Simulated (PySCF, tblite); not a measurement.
**C₄H₅BF₂O₂+ (doublet): geometry, infrared bands and EPR parameters**

Aim: predict the infrared bands and EPR parameters of C₄H₅BF₂O₂+ (doublet) (`[O+]=C1COC[C@H]1B(F)F`).

Programs: tblite 0.8.0 and PySCF 2.14.0, with density-fitted response routines of our own. Each step states its level of theory. These are calculated values for one molecule in the gas phase, unless marked as measured. Atoms are numbered from 0 throughout.

## (1) Starting geometry

14 atoms, charge 1, multiplicity 2; geometry from: force field or distance geometry start.

Bonds of the start (Å): O0–C1 1.19, C1–C2 1.51, C2–O3 1.38, O3–C4 1.42, C4–C5 1.53, C5–B6 1.56, B6–F7 1.44, B6–F8 1.45, C5–C1 1.51, C2–H9 1.10, C2–H10 1.09, C4–H11 1.09, C4–H12 1.11, C5–H13 1.11.

## (2) Relaxing the molecule with GFN2-xTB

The job: settings as JSON, then the geometry in Å.

```
{"job": {"kind": "relax", "xc": "GFN2-xTB", "basis": "xTB"}, "charge": 1, "multiplicity": 2}
O     -0.178000     0.586200    -2.127000
C      0.198200     0.123500    -1.093200
C      1.619400    -0.116400    -0.643700
O      1.510300    -0.811300     0.541400
C      0.393000    -0.248500     1.205400
C     -0.629600    -0.368700     0.072800
B     -1.909100     0.494000     0.295600
F     -3.157500    -0.207400     0.481500
F     -2.009200     1.776000    -0.375700
H      2.188100    -0.662700    -1.414800
H      2.066600     0.848200    -0.409100
H      0.097100    -0.778100     2.105800
H      0.679300     0.804700     1.418300
H     -0.869300    -1.439900    -0.079300
```

Launch:

```sh
OMP_NUM_THREADS=1 python probes_run.py task.json out
```

The driver reads the jobs from task.json and runs them one after another.

**Question.** This job is followed by: GFN2-xTB harmonic vibrations, gas phase; UKS B3LYP, pcH-1 on B C F H O, non-relativistic, mean-field spin-orbit, GIAO. Predict these results of the whole session: strongest single infrared mode (GFN2-xTB); zero-point energy (GFN2-xTB); g(iso) (B3LYP); ⟨S²⟩; largest a(iso) (averaged by class).

**Answer**, as computed:

```
                                 quantity                  value
strongest single infrared mode (GFN2-xTB)  1441 cm⁻¹, 381 km/mol
             zero-point energy (GFN2-xTB)          56.9 kcal/mol
                           g(iso) (B3LYP)                2.00622
                                     ⟨S²⟩     0.755 (exact 0.75)
       largest a(iso) (averaged by class)   1H on H12, 179.8 MHz
```

What this shows: The optimisation took 112 steps and gained 1.619 eV; among the close pairs (by a distance rule), B6–F7 changed most, from 1.444 to 1.286 Å. All 36 modes are real, so the xTB geometry is a minimum. The strongest single mode, at 1441 cm⁻¹, moves mainly B6. GFN2-xTB is a fitted tight-binding method: band positions and strengths are rough. Its intensities can rank the bands wrongly. The largest spin populations lie on O0 (0.35 e), O3 (0.32 e). The isotropic g lies 3.9 ppt above the free-electron value.

Wall-clock with 14 atoms in the input: PySCF, 94 s, on one thread of Arm Neoverse V2. Time covers all that its run computed. The hosts were shared with other jobs.
